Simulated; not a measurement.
# P7Ru: from a guess to a relaxed structure, part 3 of 3

Where does this trial cell of P7Ru go when cell and atoms are let free?

DFT PBE, scalar-relativistic, plane waves, PAW.

### 6 A run with other settings

Contents of input.yaml:

```yaml
crystal:
  lattice:
    - [4.5982036638, 0.0, 0.0]
    - [0.0, 4.5982036638, 0.0]
    - [0.0, 0.0, 8.9909147769]
  atoms:
    - { symbol: P, position: [0.0, 0.5, 0.5] }
    - { symbol: P, position: [0.5, 0.0, 0.5] }
    - { symbol: P, position: [0.0, 0.0, 0.2352980809] }
    - { symbol: P, position: [0.0, 0.0, 0.7647019191] }
    - { symbol: P, position: [0.0, 0.0, 0.0] }
    - { symbol: P, position: [0.0, 0.0, 0.5] }
    - { symbol: P, position: [0.5, 0.5, 0.0], spin: 1.54 }
    - { symbol: Ru, position: [0.5, 0.5, 0.5], spin: 0.57 }
basis:
  ecutwfc: 420
kpoints:
  mp_grid: { grid: [8, 8, 4] }
hamiltonian:
  xc: pbe
scf:
  occupations: { method: gaussian, width: 0.1 }
  convergence: { dr2_threshold: 0.0001 }
output:
  forces: true
  eigenvalues: true
  stress: true
magnetization:
  spin_polarized: true
accuracy: medium
```

Command:

```console
$ dft run input.yaml --threads 1 --pin off --max-ram 2560MiB --backend cpu --events-out ev --progress --plain --runs-dir out
```

Output (excerpt; [...] marks lines left out):

```text
Warning: scf.convergence.dr2_threshold = 1e-4 eV is looser than this run's default, which is 1e-7 eV or tighter. The error in the forces grows as the threshold's square root, so leave the key out unless less accurate forces are enough
Warning: output.stress: scf.convergence.dr2_threshold = 1e-4 eV is looser than the 8e-10 eV advised for a printed stress (1e-10 eV for each atom of the cell: 8). What an SCF threshold leaves in a stress goes as its square root, and in the free energy as the threshold itself, and one [...]
Warning: RAYON_NUM_THREADS=1 ignored (pool sized by the plan → 1); use --threads N
[...]
Pseudopotentials: kind: paw
[...]
Fermi energy:    5.211207 eV
[...]
--- Forces (eV/Å), atoms counted from 1 ---
  atom   1  P      0.00000000     0.00000000     0.00000000
  atom   2  P      0.00000000    -0.00000000     0.00000000
  atom   3  P     -0.00000000     0.00000000    -0.00073775
  atom   4  P      0.00000000     0.00000000     0.00073775
  atom   5  P     -0.00000000     0.00000000     0.00000000
  atom   6  P      0.00000000     0.00000000     0.00000000
  atom   7  P     -0.00000000    -0.00000000    -0.00000000
  atom   8  Ru     0.00000000    -0.00000000    -0.00000000
[...]
--- Stress (GPa, compression-positive) ---
       -0.001382      -0.000000      -0.000000
       -0.000000      -0.001382       0.000000
       -0.000000       0.000000      -0.001097
  P = ⅓ Tr σ = -0.0013 GPa (-0.013 kbar)
--- Band table (eV; the first three rows and the last of 90) ---
[...]
```

Wall time 24 s (1 thread of Intel Xeon 6975P-C (Granite Rapids), shared host); peak memory 0.82 GiB.

### 7 Can this result be trusted?

The run converged and reported no error, with warnings (force scf threshold loose, published levels not confirmed, stress scf threshold loose). Its log warns: «scf.convergence.dr2_threshold = 1e-4 eV is looser than this run's default, which is 1e-7 eV or tighter. The error in the forces grows as the threshold's square root ...»

In the input, scf.convergence.dr2_threshold is 0.0001. The tolerance lets an unconverged density pass as converged.

To undo it: delete scf.convergence.dr2_threshold (the default then holds).

| run | ending | energy change | pressure (GPa) | gap (eV) | abs. moment (μB) | force (eV/Å) | cycles | time |
| --- | --- | --- | --- | --- | --- | --- | --- | --- |
| step 5 | converged | 0 | 0.0 | 0.00 | 2.69 | 0.00 | - | 2.9 min |
| altered | converged | 0.0 meV/atom | 0.0 | 0.00 | 2.69 | 0.00 | 11 | 24 s |

Changing the convergence setting and accuracy level hardly moves the energy: 0.0 meV/atom.

### 8 What came out

The summary covers parts 1 to 3. Changes of volume or cell count from the first structure of part 1.

| quantity | value |
| --- | --- |
| symmetry at the end (tolerance 0.05 Å) | space group P4/mmm (No. 123) |
| conventional cell | a = 4.598 Å, b = 4.598 Å, c = 8.991 Å, α = 90.00°, β = 90.00°, γ = 90.00° |
| volume | 23.76 Å³/atom |
| energy over the elements, black P | +1.10 eV/atom |
| gap on the mesh | none (metal) |
| total moment | 2.52 μB/cell |

In words: The space group P4/mmm (No. 123) is kept, and the volume per atom grows by 29.4 % from the first guess. With a positive formation energy it can't be a ground state. No finished test with a distortion of lower symmetry is shown, so the end may be a saddle point. Other magnetic orders were not searched.
